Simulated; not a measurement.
# Nb3B2: from a guess to a relaxed structure, part 2 of 3

Where does this trial cell of Nb3B2 go when cell and atoms are let free?

DFT PBE, scalar-relativistic, plane waves, PAW.

### 3 A loose first relaxation

Contents of input.yaml:

```yaml
crystal:
  lattice:
    - [1.99410983, -2.68918301, 0.0]
    - [1.99410983, 2.68918301, 0.0]
    - [0.0, 0.0, 5.98398943]
  atoms:
    - { symbol: Nb, position: [0.0, 0.0, 0.66493205] }
    - { symbol: Nb, position: [0.0, 0.0, 0.33506795] }
    - { symbol: Nb, position: [0.0, 0.0, 0.0] }
    - { symbol: B, position: [0.0, 0.5, 0.0] }
    - { symbol: B, position: [0.5, 0.0, 0.0] }
basis:
  ecutwfc: 420
kpoints:
  mp_grid: { grid: [6, 6, 4] }
hamiltonian:
  xc: pbe
scf:
  occupations: { method: gaussian, width: 0.1 }
  lower_state_search: "off"
output:
  forces: true
  stress: true
  eigenvalues: true
relax:
  adjacent_minimum: "off"
  f_tol: 0.04
  max_steps: 70
  cell: { stress_tol: 0.4 }
```

On the command line:

```console
> dft run input.yaml --threads 1 --pin off --max-ram 2560MiB --backend cpu --events-out ev --progress --plain --runs-dir out
```

Standard output:

```text
Warning: RAYON_NUM_THREADS=1 ignored (pool sized by the plan → 1); use --threads N
Engine: dft, x86_64-unknown-linux-gnu
Pseudopotentials: kind: paw
Pseudopotential: Nb, paw, valence charge 13, recommended cutoff 420 eV (normal), Nb.paw
Pseudopotential: B, paw, valence charge 3, recommended cutoff 420 eV (normal), B.paw
Functional definition: PBE
  parameter kappa = 0.804
  parameter beta = 0.06672455060314922
  exchange = pbe_x(kappa = kappa, mu = beta*pi^2/3)
  correlation = pbe_c(beta = beta)
Crystal: 5 atoms, lattice volume = 64.179 Å³
Basis set: ecut = 420 eV, 1245 PW (Γ), exchange–correlation on 48×48×80 points (8 copies of the dense FFT grid, shifted against one another)
Bands: 28, of which v1, the nominal top of the filled ones, is band 23 counted from 1 (22 counted from 0)
Symmetry: 8 space group operations
Space group: Cmmm (ITA 65), of the structure as read, at distance tolerance 4.0e-5 Å
k-points: 39 of 144
Non-local potential: Nb, projectors of the file, l = 0: 3, l = 1: 2, l = 2: 2, l = 3: 1
Non-local potential: B, projectors of the file, l = 0: 2, l = 1: 2, l = 2: 1
PAW form: soft (Blöchl's): semilocal exchange-correlation on the pseudo side does not see the compensation charge
PAW one-centre angular grid: Nb, 590 points (default); XC on 64 Gauss nodes
PAW one-centre angular grid: B, 110 points (default); XC on 64 Gauss nodes
Initial density: superposition of atomic densities (neutral atoms: chi_scale 0, normalization atom), corrected by the library's trained network
Initial wavefunctions: pseudopotential atomic-orbital guess
Functional: x = pbe(κ = 0.804, μ = 0.2195149727645171), c = pbe(β = 0.06672455060314922)
SCF iter   1: F=—  HF=-13942.902985 eV  |F-HF|=—  |Δ(HF+E_count)|=         —  Δρ=2.81e-2  dr2=7.00e-1  ethr=1.77e-3  ⟨swp⟩=5.8  Hψ=4900  notcnv=0
preconditioner: auto → Kerker (q_TF=auto, 2.572 Å⁻¹)  [metal: Δε(μ)=0.008 eV  Ē_g=6.132 eV  σ=0.100 eV  W_gap=0.05  n_scr=22 (ndim 8)  ℏωp=21.2 eV  f_vac=0.000  D(μ)=3.83/eV (n_scr^D=38)]
SCF iter   2: F=—  HF=-13942.814676 eV  |F-HF|=—  |Δ(HF+E_count)|=   8.83e-2  Δρ=1.56e-2  dr2=1.42e-1  ethr=1.55e-3  ⟨swp⟩=2.0  Hψ=1496  notcnv=0  defer=19
SCF iter   3: F=—  HF=-13942.786663 eV  |F-HF|=—  |Δ(HF+E_count)|=   2.80e-2  Δρ=3.56e-3  dr2=1.42e-2  ethr=3.14e-4  ⟨swp⟩=2.6  Hψ=1796  notcnv=0  defer=22
SCF iter   4: F=—  HF=-13942.784626 eV  |F-HF|=—  |Δ(HF+E_count)|=   2.04e-3  Δρ=9.71e-4  dr2=7.50e-4  ethr=3.15e-5  ⟨swp⟩=2.1  Hψ=1372  notcnv=0  defer=22
SCF iter   5: F=—  HF=-13942.784616 eV  |F-HF|=—  |Δ(HF+E_count)|=   9.70e-6  Δρ=2.77e-4  dr2=5.44e-5  ethr=1.67e-6  ⟨swp⟩=2.0  Hψ=1427  notcnv=0  defer=22
SCF iter   6: F=—  HF=-13942.784606 eV  |F-HF|=—  |Δ(HF+E_count)|=   1.05e-5  Δρ=7.19e-5  dr2=4.26e-6  ethr=1.21e-7  ⟨swp⟩=2.1  Hψ=1503  notcnv=0  defer=23
SCF iter   7: F=—  HF=-13942.784606 eV  |F-HF|=—  |Δ(HF+E_count)|=   4.90e-7  Δρ=1.71e-5  dr2=1.98e-7  ethr=9.48e-9  ⟨swp⟩=2.0  Hψ=1454  notcnv=0  defer=23
SCF iter   8: F=-13942.784606 eV  HF=-13942.784606 eV  |F-HF|=3.37e-9  |Δ(HF+E_count)|=   2.53e-8  Δρ=4.82e-6  dr2=1.81e-8  ethr=2.22e-10  ⟨swp⟩=8.3  Hψ=4417  notcnv=0
SCF 1 converged in 8 iterations: F = -13942.784606 eV  dr2 = 1.81e-8
relax step   1: F+E_penalty+E_count = -13942.78460630 eV  Δ(F+E_penalty+E_count) = +0.000e0 eV  max|allowed force component| = 3.269e0 eV/Å  Δτ_max = 0.0000 Å  P = +134.684 GPa  Ω = 64.179 Å³  (8 SCF iters, dr2 threshold 1.00e-7 eV, accepted)
Crystal: 5 atoms, lattice volume = 70.463 Å³
Basis set: ecut = 420 eV, 1387 PW (Γ), exchange–correlation on 48×48×80 points (8 copies of the dense FFT grid, shifted against one another)
Initial density: handed on by an earlier stage of this run
Initial wavefunctions: those handed on with the density
SCF iter   1: F=—  HF=-13948.039605 eV  |F-HF|=—  |Δ(HF+E_count)|=         —  Δρ=2.21e-2  dr2=1.64e0  ethr=3.10e-3  ⟨swp⟩=7.9  Hψ=4637  notcnv=0
preconditioner: auto → Kerker (q_TF=auto, 2.532 Å⁻¹)  [metal: Δε(μ)=0.053 eV  Ē_g=5.476 eV  σ=0.100 eV  W_gap=0.28  n_scr=22 (ndim 8)  ℏωp=20.3 eV  f_vac=0.000  D(μ)=5.00/eV (n_scr^D=50)]
SCF iter   2: F=—  HF=-13947.926503 eV  |F-HF|=—  |Δ(HF+E_count)|=   1.13e-1  Δρ=1.25e-2  dr2=5.75e-1  ethr=3.10e-3  ⟨swp⟩=1.0  Hψ=1404  notcnv=0
SCF iter   3: F=—  HF=-13947.855113 eV  |F-HF|=—  |Δ(HF+E_count)|=   7.14e-2  Δρ=2.58e-3  dr2=2.32e-2  ethr=1.28e-3  ⟨swp⟩=2.0  Hψ=1450  notcnv=0  defer=4
SCF iter   4: F=—  HF=-13947.851707 eV  |F-HF|=—  |Δ(HF+E_count)|=   3.41e-3  Δρ=5.95e-4  dr2=3.15e-4  ethr=5.15e-5  ⟨swp⟩=1.7  Hψ=1505  notcnv=0  defer=19
SCF iter   5: F=—  HF=-13947.851647 eV  |F-HF|=—  |Δ(HF+E_count)|=   5.97e-5  Δρ=1.95e-4  dr2=5.84e-5  ethr=7.00e-7  ⟨swp⟩=2.1  Hψ=1501  notcnv=0  defer=19
SCF iter   6: F=—  HF=-13947.851640 eV  |F-HF|=—  |Δ(HF+E_count)|=   6.69e-6  Δρ=4.32e-5  dr2=1.62e-6  ethr=1.30e-7  ⟨swp⟩=2.0  Hψ=1282  notcnv=0  defer=19
SCF iter   7: F=-13947.851640 eV  HF=-13947.851640 eV  |F-HF|=1.22e-8  |Δ(HF+E_count)|=   1.34e-7  Δρ=1.19e-5  dr2=9.97e-8  ethr=1.11e-9  ⟨swp⟩=8.6  Hψ=4800  notcnv=0
SCF 2 converged in 7 iterations: F = -13947.851640 eV  dr2 = 9.97e-8
relax step   2: F+E_penalty+E_count = -13947.85164030 eV  Δ(F+E_penalty+E_count) = -5.067e0 eV  max|allowed force component| = 1.479e0 eV/Å  Δτ_max = 0.0206 Å  P = +91.142 GPa  Ω = 70.463 Å³  energy of the carried Pulay correction = -4.440e-3 eV  (7 SCF iters, dr2 threshold 5.00e-7 eV, accepted)
Crystal: 5 atoms, lattice volume = 79.321 Å³
Basis set: ecut = 420 eV, 1531 PW (Γ), exchange–correlation on 48×48×80 points (8 copies of the dense FFT grid, shifted against one another)
SCF iter   1: F=—  HF=-13952.301691 eV  |F-HF|=—  |Δ(HF+E_count)|=         —  Δρ=2.34e-2  dr2=2.19e0  ethr=3.10e-3  ⟨swp⟩=7.8  Hψ=4689  notcnv=0
preconditioner: auto → Kerker (q_TF=auto, 2.482 Å⁻¹)  [metal: Δε(μ)=0.007 eV  Ē_g=4.844 eV  σ=0.100 eV  W_gap=0.04  n_scr=22 (ndim 8)  ℏωp=19.1 eV  f_vac=0.000  D(μ)=6.30/eV (n_scr^D=74)]
SCF iter   2: F=—  HF=-13952.153290 eV  |F-HF|=—  |Δ(HF+E_count)|=   1.48e-1  Δρ=1.21e-2  dr2=6.12e-1  ethr=3.10e-3  ⟨swp⟩=1.0  Hψ=1405  notcnv=0
SCF iter   3: F=—  HF=-13952.089106 eV  |F-HF|=—  |Δ(HF+E_count)|=   6.42e-2  Δρ=2.25e-3  dr2=1.27e-2  ethr=1.36e-3  ⟨swp⟩=2.0  Hψ=1290  notcnv=0  defer=3
SCF iter   4: F=—  HF=-13952.087549 eV  |F-HF|=—  |Δ(HF+E_count)|=   1.56e-3  Δρ=6.11e-4  dr2=3.63e-4  ethr=2.82e-5  ⟨swp⟩=2.0  Hψ=1640  notcnv=0  defer=16
SCF iter   5: F=—  HF=-13952.087514 eV  |F-HF|=—  |Δ(HF+E_count)|=   3.45e-5  Δρ=2.09e-4  dr2=5.00e-5  ethr=8.06e-7  ⟨swp⟩=2.0  Hψ=1488  notcnv=0  defer=16
SCF iter   6: F=—  HF=-13952.087521 eV  |F-HF|=—  |Δ(HF+E_count)|=   6.36e-6  Δρ=5.79e-5  dr2=5.57e-6  ethr=1.11e-7  ⟨swp⟩=2.0  Hψ=1393  notcnv=0  defer=16
SCF iter   7: F=-13952.087521 eV  HF=-13952.087521 eV  |F-HF|=1.99e-8  |Δ(HF+E_count)|=   3.42e-8  Δρ=1.26e-5  dr2=1.23e-7  ethr=1.11e-9  ⟨swp⟩=6.1  Hψ=5172  notcnv=0
SCF 3 converged in 7 iterations: F = -13952.087521 eV  dr2 = 1.23e-7
relax step   3: F+E_penalty+E_count = -13952.08752068 eV  Δ(F+E_penalty+E_count) = -4.236e0 eV  max|allowed force component| = 5.862e-1 eV/Å  Δτ_max = 0.0178 Å  P = +54.454 GPa  Ω = 79.321 Å³  energy of the carried Pulay correction = -1.004e-2 eV  (7 SCF iters, dr2 threshold 5.00e-7 eV, accepted)
[... from here on, the SCF cycles and remarks between the steps are left out ...]
relax step   4: F+E_penalty+E_count = -13954.53394736 eV  Δ(F+E_penalty+E_count) = -2.446e0 eV  max|allowed force component| = 4.759e-1 eV/Å  Δτ_max = 0.0125 Å  P = +32.189 GPa  Ω = 88.074 Å³  energy of the carried Pulay correction = -1.495e-2 eV  (7 SCF iters, dr2 threshold 5.00e-7 eV, accepted)
relax step   5: F+E_penalty+E_count = -13956.01265491 eV  Δ(F+E_penalty+E_count) = -1.479e0 eV  max|allowed force component| = 7.541e-2 eV/Å  Δτ_max = 0.0125 Å  P = +16.749 GPa  Ω = 98.033 Å³  energy of the carried Pulay correction = -1.990e-2 eV  (7 SCF iters, dr2 threshold 5.00e-7 eV, accepted)
relax step   6: F+E_penalty+E_count = -13956.67449833 eV  Δ(F+E_penalty+E_count) = -6.618e-1 eV  max|allowed force component| = 9.289e-2 eV/Å  Δτ_max = 0.0104 Å  P = +6.232 GPa  Ω = 106.750 Å³  energy of the carried Pulay correction = -2.378e-2 eV  (7 SCF iters, dr2 threshold 5.00e-7 eV, accepted)
relax step   7: F+E_penalty+E_count = -13956.86271931 eV  Δ(F+E_penalty+E_count) = -1.882e-1 eV  max|allowed force component| = 1.921e-1 eV/Å  Δτ_max = 0.0075 Å  P = -0.015 GPa  Ω = 111.810 Å³  energy of the carried Pulay correction = -2.586e-2 eV  (7 SCF iters, dr2 threshold 5.00e-7 eV, accepted)
relax step   8: F+E_penalty+E_count = -13957.12686647 eV  Δ(F+E_penalty+E_count) = -2.641e-1 eV  max|allowed force component| = 6.637e-2 eV/Å  Δτ_max = 0.0048 Å  P = -3.385 GPa  Ω = 111.840 Å³  energy of the carried Pulay correction = -2.587e-2 eV  (7 SCF iters, dr2 threshold 5.00e-7 eV, accepted)
relax step   9: F+E_penalty+E_count = -13957.58685182 eV  Δ(F+E_penalty+E_count) = -4.600e-1 eV  max|allowed force component| = 6.683e-2 eV/Å  Δτ_max = 0.0005 Å  P = -4.801 GPa  Ω = 108.998 Å³  energy of the carried Pulay correction = -2.472e-2 eV  (6 SCF iters, dr2 threshold 5.00e-7 eV, accepted)
relax step  10: F+E_penalty+E_count = -13958.20682608 eV  Δ(F+E_penalty+E_count) = -6.200e-1 eV  max|allowed force component| = 1.326e-1 eV/Å  Δτ_max = 0.0035 Å  P = -8.920 GPa  Ω = 107.706 Å³  energy of the carried Pulay correction = -2.418e-2 eV  (6 SCF iters, dr2 threshold 5.00e-7 eV, accepted)
relax step  11: F+E_penalty+E_count = -13958.91426092 eV  Δ(F+E_penalty+E_count) = -7.074e-1 eV  max|allowed force component| = 8.144e-2 eV/Å  Δτ_max = 0.0005 Å  P = -7.243 GPa  Ω = 102.648 Å³  energy of the carried Pulay correction = -2.200e-2 eV  (6 SCF iters, dr2 threshold 5.00e-7 eV, accepted)
relax step  12: F+E_penalty+E_count = -13959.56384002 eV  Δ(F+E_penalty+E_count) = -6.496e-1 eV  max|allowed force component| = 1.876e-1 eV/Å  Δτ_max = 0.0008 Å  P = -7.416 GPa  Ω = 99.149 Å³  energy of the carried Pulay correction = -2.042e-2 eV  (7 SCF iters, dr2 threshold 5.00e-7 eV, accepted)
relax step  13: F+E_penalty+E_count = -13960.05162574 eV  Δ(F+E_penalty+E_count) = -4.878e-1 eV  max|allowed force component| = 1.631e-1 eV/Å  Δτ_max = 0.0066 Å  P = -2.269 GPa  Ω = 93.490 Å³  energy of the carried Pulay correction = -1.771e-2 eV  (7 SCF iters, dr2 threshold 5.00e-7 eV, accepted)
relax step  14: F+E_penalty+E_count = -13960.15348125 eV  Δ(F+E_penalty+E_count) = -1.019e-1 eV  max|allowed force component| = 6.520e-2 eV/Å  Δτ_max = 0.0183 Å  P = +1.162 GPa  Ω = 89.859 Å³  energy of the carried Pulay correction = -1.588e-2 eV  (7 SCF iters, dr2 threshold 5.00e-7 eV, accepted)
relax step  15: F+E_penalty+E_count = -13960.16185705 eV  Δ(F+E_penalty+E_count) = -8.376e-3 eV  max|allowed force component| = 5.664e-2 eV/Å  Δτ_max = 0.0013 Å  P = -0.317 GPa  Ω = 90.874 Å³  energy of the carried Pulay correction = -1.640e-2 eV  (6 SCF iters, dr2 threshold 5.00e-7 eV, accepted)
relax step  16: F+E_penalty+E_count = -13960.16256119 eV  Δ(F+E_penalty+E_count) = -7.041e-4 eV  max|allowed force component| = 7.511e-3 eV/Å  Δτ_max = 0.0016 Å  P = +0.012 GPa  Ω = 90.721 Å³  energy of the carried Pulay correction = -1.632e-2 eV  (6 SCF iters, dr2 threshold 5.00e-7 eV, accepted)
relax step  17: F+E_penalty+E_count = -13961.24730402 eV  Δ(F+E_penalty+E_count) = -1.085e0 eV  max|allowed force component| = 4.185e-2 eV/Å  Δτ_max = 0.0000 Å  P = +10.315 GPa  Ω = 90.721 Å³  stress off target by 2.33e1 GPa  SCF on the basis re-selected at this cell (its energy is not comparable with the rows above)  (7 SCF iters)
relax step  18: F+E_penalty+E_count = -13961.61477738 eV  Δ(F+E_penalty+E_count) = -3.675e-1 eV  max|allowed force component| = 8.940e-2 eV/Å  Δτ_max = 0.0016 Å  P = +5.187 GPa  Ω = 94.218 Å³  energy of the carried Pulay correction = -1.806e-3 eV  (6 SCF iters, dr2 threshold 5.00e-7 eV, accepted)
relax step  19: F+E_penalty+E_count = -13961.82603604 eV  Δ(F+E_penalty+E_count) = -2.113e-1 eV  max|allowed force component| = 1.476e-1 eV/Å  Δτ_max = 0.0049 Å  P = +1.483 GPa  Ω = 97.308 Å³  energy of the carried Pulay correction = -3.766e-3 eV  (7 SCF iters, dr2 threshold 5.00e-7 eV, accepted)
relax step  20: F+E_penalty+E_count = -13962.00388606 eV  Δ(F+E_penalty+E_count) = -1.779e-1 eV  max|allowed force component| = 1.712e-1 eV/Å  Δτ_max = 0.0081 Å  P = +1.588 GPa  Ω = 98.017 Å³  energy of the carried Pulay correction = -4.235e-3 eV  (7 SCF iters, dr2 threshold 5.00e-7 eV, accepted)
relax step  21: F+E_penalty+E_count = -13962.03835579 eV  Δ(F+E_penalty+E_count) = -3.447e-2 eV  max|allowed force component| = 2.008e-1 eV/Å  Δτ_max = 0.0052 Å  P = +1.404 GPa  Ω = 99.263 Å³  energy of the carried Pulay correction = -5.149e-3 eV  (6 SCF iters, dr2 threshold 5.00e-7 eV, accepted)
relax step  22: F+E_penalty+E_count = -13962.04845656 eV  Δ(F+E_penalty+E_count) = -1.010e-2 eV  max|allowed force component| = 1.720e-1 eV/Å  Δτ_max = 0.0099 Å  P = -0.534 GPa  Ω = 100.334 Å³  energy of the carried Pulay correction = -6.010e-3 eV  (6 SCF iters, dr2 threshold 5.00e-7 eV, accepted)
relax step  23: F+E_penalty+E_count = -13962.05321206 eV  Δ(F+E_penalty+E_count) = -4.755e-3 eV  max|allowed force component| = 8.409e-2 eV/Å  Δτ_max = 0.0024 Å  P = +0.029 GPa  Ω = 99.945 Å³  energy of the carried Pulay correction = -5.710e-3 eV  (6 SCF iters, dr2 threshold 5.00e-7 eV, accepted)
relax step  24: F+E_penalty+E_count = -13962.05430818 eV  Δ(F+E_penalty+E_count) = -1.096e-3 eV  max|allowed force component| = 6.650e-3 eV/Å  Δτ_max = 0.0022 Å  P = +0.178 GPa  Ω = 99.896 Å³  energy of the carried Pulay correction = -5.685e-3 eV  (6 SCF iters, dr2 threshold 5.00e-7 eV, accepted)
Basis set: ecut = 420 eV, 1943 PW (Γ), exchange–correlation on 64×64×100 points (8 copies of the dense FFT grid, shifted against one another)
iter 1 solved again at ethr=6.87e-8 eV; its pass at ethr=3.10e-3 eV (dr2=3.09e-5 eV) is discarded
SCF iter   1: F=—  HF=-13962.064267 eV  |F-HF|=—  |Δ(HF+E_count)|=         —  Δρ=3.05e-4  dr2=1.39e-5  ethr=6.87e-8  ⟨swp⟩=3.7  Hψ=7607  notcnv=0
preconditioner: auto → Kerker (q_TF=auto, 2.389 Å⁻¹)  [metal: Δε(μ)=0.052 eV  Ē_g=4.167 eV  σ=0.100 eV  W_gap=0.28  n_scr=26 (ndim 8)  ℏωp=17.0 eV  f_vac=0.000  D(μ)=4.64/eV (n_scr^D=38)]
SCF iter   2: F=—  HF=-13962.064327 eV  |F-HF|=—  |Δ(HF+E_count)|=   6.02e-5  Δρ=1.65e-4  dr2=3.83e-6  ethr=3.08e-8  ⟨swp⟩=2.0  Hψ=1333  notcnv=0
SCF iter   3: F=—  HF=-13962.064357 eV  |F-HF|=—  |Δ(HF+E_count)|=   3.00e-5  Δρ=8.89e-6  dr2=2.49e-8  ethr=8.50e-9  ⟨swp⟩=2.0  Hψ=1495  notcnv=0
iter 4 did not close the SCF: its close was put off for the readings that it lacked (scf_convergence_deferred on its scf_iter line)
SCF iter   4: F=-13962.064357 eV  HF=-13962.064357 eV  |F-HF|=5.28e-11  |Δ(HF+E_count)|=   3.61e-8  Δρ=1.53e-6  dr2=2.13e-9  ethr=5.54e-11  ⟨swp⟩=2.1  Hψ=1573  notcnv=0
iter 5 did not close the SCF: its close was put off for the readings that it lacked (scf_convergence_deferred on its scf_iter line)
SCF iter   5: F=-13962.064357 eV  HF=-13962.064357 eV  |F-HF|=3.27e-11  |Δ(HF+E_count)|=  4.73e-10  Δρ=3.36e-7  dr2=2.86e-10  ethr=4.74e-12  ⟨swp⟩=2.0  Hψ=1390  notcnv=0
SCF iter   6: F=-13962.064357 eV  HF=-13962.064357 eV  |F-HF|=3.64e-11  |Δ(HF+E_count)|=  3.64e-11  Δρ=1.26e-7  dr2=7.21e-11  ethr=1.00e-12  ⟨swp⟩=2.7  Hψ=3172  notcnv=0
SCF 25 converged in 6 iterations: F = -13962.064357 eV  dr2 = 7.21e-11
relax step  25: F+E_penalty+E_count = -13962.06435737 eV  Δ(F+E_penalty+E_count) = -1.005e-2 eV  max|allowed force component| = 6.758e-3 eV/Å  Δτ_max = 0.0000 Å  P = +0.204 GPa  Ω = 99.896 Å³  stress off target by 2.17e-1 GPa  SCF on the basis re-selected at this cell (its energy is not comparable with the rows above)  (6 SCF iters)
basis re-selected at this cell: Δ(F+E_penalty+E_count) = -1.005e-2 eV, ΔP = +0.026 GPa vs the last step (what re-selecting the basis moved, of the pressure what is left beyond the Pulay correction that the steps carried, after the strain that the cell walked since its last selection, with what the two solves' SCF thresholds leave and, on support functions, any second-order correction that the steps lacked; it is no measure of the basis error at this ecutwfc). The dense FFT grid was sized anew with the basis: this SCF ran on 32×32×50 points, the steps before it on 30×30×50, so part of this shift can come from that change (see relax.cell in the input reference). This SCF's stress stands 2.17e-1 GPa from its target on what of the cell is left free (relax.cell.stress_tol is 4.00e-1 GPa) and its largest allowed force component is 6.76e-3 eV/Å (relax.f_tol is 4.00e-2 eV/Å): within both
SCF converged after 6 iterations
Free energy (F): -13962.064357 eV
Harris-Foulkes:  -13962.064357 eV  (|F-HF|=3.64e-11)
Internal energy: -13962.041170 eV  (E = F + TS)
E sigma→0 (E₀):  -13962.052764 eV
Entropy (-TS):   -0.023187 eV (-4.637 meV/atom)
Fermi energy:    10.162871 eV
--- Per-component energies (eV) ---
  E_band       = -494.771444
  E_kinetic    = 1277.045290
  E_local      = -3673.448699  (includes V_loc(G=0)·N_el)
  E_nonlocal   = 392.639312
  E_hartree    = 1273.252234
  E_xc         = -584.568058
  E_vxc        = -706.588782  (∫ρ·V_xc dr)
  E_paw        = -9379.954423  (= ΣΔE_a)
  E_vpaw       = -330.922860  (= ΣTr[D̂ρ^β])
  E_aug_tail   = 0.000014  (compensation charges beyond the density's cutoff)
  E_ewald      = -3267.006840
  E_smearing   = -0.023187  (= −TS)
  E_closure    = -0.000000  (closes the sum)
  Σ components = -13962.064357   (vs F -13962.064357, Δ=0.00e0)
--- Forces (eV/Å), atoms counted from 1 ---
  atom   1  Nb     0.00000000     0.00000000    -0.00675761
  atom   2  Nb     0.00000000     0.00000000     0.00675761
  atom   3  Nb     0.00000000     0.00000000     0.00000000
  atom   4  B      0.00000000     0.00000000     0.00000000
  atom   5  B      0.00000000    -0.00000000     0.00000000
  max |Σ_I F_I| component: 8.67e-19 eV/Å
--- Stress (GPa, compression-positive) ---
        0.193802       0.000000      -0.000000
        0.000000       0.216848       0.000000
       -0.000000       0.000000       0.201576
  P = ⅓ Tr σ = 0.2041 GPa (2.041 kbar)
--- Band table (eV; the first three rows and the last of 39) ---
  k-point 0: bands = ["-45.0497", "-44.5532", "-44.5316", "-22.1117", "-21.2023", "-21.1258", "-20.8184", "-20.8118", "-20.7267", "-20.3743", "-20.3452", "-19.2508", "-0.6086", "6.1947", "6.2560", "6.2932", "7.1384", "7.1561", "8.1905", "8.8453", "8.8968", "8.9042", "9.1068", "10.4022", "10.9561", "11.2770", "11.3699", "12.0039"]
  k-point 1: bands = ["-45.0394", "-44.6259", "-44.4690", "-22.2647", "-21.1921", "-20.8862", "-20.8132", "-20.7542", "-20.7186", "-20.4222", "-20.3052", "-19.4195", "-0.6044", "5.8240", "6.1954", "6.9417", "7.1930", "7.4841", "8.0636", "8.2408", "8.7000", "9.4267", "9.9793", "10.0491", "10.8828", "10.9813", "11.0624", "11.9188"]
  k-point 2: bands = ["-45.0281", "-44.6650", "-44.4411", "-22.3766", "-21.1805", "-20.9211", "-20.7308", "-20.7098", "-20.4583", "-20.4508", "-20.2855", "-19.6714", "-0.6003", "5.6608", "6.1959", "7.2941", "7.5256", "7.5511", "7.7033", "8.7985", "8.8882", "9.4546", "9.4976", "9.8414", "10.4688", "10.8042", "11.0094", "11.8405"]
  k-point 38: bands = ["-45.0279", "-44.6650", "-44.4410", "-22.3756", "-21.1874", "-20.9291", "-20.7355", "-20.7101", "-20.4572", "-20.4507", "-20.2852", "-19.6710", "0.4240", "4.4498", "5.4518", "5.4601", "7.0718", "8.2009", "8.5610", "8.7678", "9.2095", "9.8092", "9.9981", "10.6250", "11.0940", "11.3923", "11.9929", "12.1983"]
--- Relaxed structure (23 steps of the walk, 23 accepted, 2 SCFs on fresh bases) ---
  F+E_penalty+E_count = -13962.06435737 eV   max|allowed force component| = 6.758e-3 eV/Å   (the final SCF, on the basis selected at the relaxed cell)
  cell:  # Å, volume = 99.8963 Å³
    - [1.5195242234318842, -4.411151115167091, -8.072434609913403e-19]
    - [1.5195242234318842, 4.411151115167091, -8.072434609913293e-19]
    - [-2.4224023498288395e-18, 1.2197690206379582e-32, 7.451779426271754]
  atoms:
    - { symbol: Nb, position: [9.858561925726668e-19, 9.858561925726668e-19, 0.6530955967555643] }
    - { symbol: Nb, position: [-9.858561925726674e-19, -9.858561925726672e-19, 0.3469044032444356] }
    - { symbol: Nb, position: [2.5247707293935965e-34, 3.8359893713240316e-34, -2.8989414106916414e-20] }
    - { symbol: B, position: [2.7755575615628914e-17, 0.5, -2.898941410691641e-20] }
    - { symbol: B, position: [0.5, 2.7755575615628914e-17, -2.898941410691641e-20] }
```

Run time: 56 s. Hardware: 1 thread of Intel Xeon 6975P-C (Granite Rapids), shared host; peak memory 0.47 GiB.

Step by step:

```csv
step,E - E(step 1) (eV/cell),largest force component (eV/Å),pressure (GPa),volume (Å³)
1,0.0000,3.2693,134.68,64.18
2,-5.0670,1.4792,91.14,70.46
3,-9.3029,0.5862,54.45,79.32
4,-11.7493,0.4759,32.19,88.07
5,-13.2280,0.0754,16.75,98.03
6,-13.8899,0.0929,6.23,106.75
7,-14.0781,0.1921,-0.02,111.81
8,-14.3423,0.0664,-3.39,111.84
9,-14.8022,0.0668,-4.80,109.00
10,-15.4222,0.1326,-8.92,107.71
11,-16.1297,0.0814,-7.24,102.65
12,-16.7792,0.1876,-7.42,99.15
13,-17.2670,0.1631,-2.27,93.49
14,-17.3689,0.0652,1.16,89.86
15,-17.3773,0.0566,-0.32,90.87
16,-17.3780,0.0075,0.01,90.72
17,-18.4627,0.0418,10.31,90.72
18,-18.8302,0.0894,5.19,94.22
19,-19.0414,0.1476,1.48,97.31
20,-19.2193,0.1712,1.59,98.02
21,-19.2537,0.2008,1.40,99.26
22,-19.2639,0.1720,-0.53,100.33
23,-19.2686,0.0841,0.03,99.95
24,-19.2697,0.0066,0.18,99.90
25,-19.2798,0.0068,0.20,99.90
```

Step 1 is the start. Steps 17, 25 each repeat the geometry before them on a plane-wave basis chosen anew, so the energy can jump there without any move.

Lengths and angles in the start's conventional setting:

|  | before | after | change |
| --- | --- | --- | --- |
| a (Å) | 3.988 | 3.039 | -23.8 % |
| b (Å) | 5.378 | 8.822 | +64.0 % |
| c (Å) | 5.984 | 7.452 | +24.5 % |
| volume (Å³/atom) | 12.84 | 19.98 | +55.7 % |
| shortest distance (Å) | 1.674 | 1.520 | -9.2 % |
| space group (0.01 Å) | Cmmm | Cmmm | same |

Forces and stress were held to the start's 8 operations: a distortion of lower symmetry was not tested.

[end of part 2 of 3]
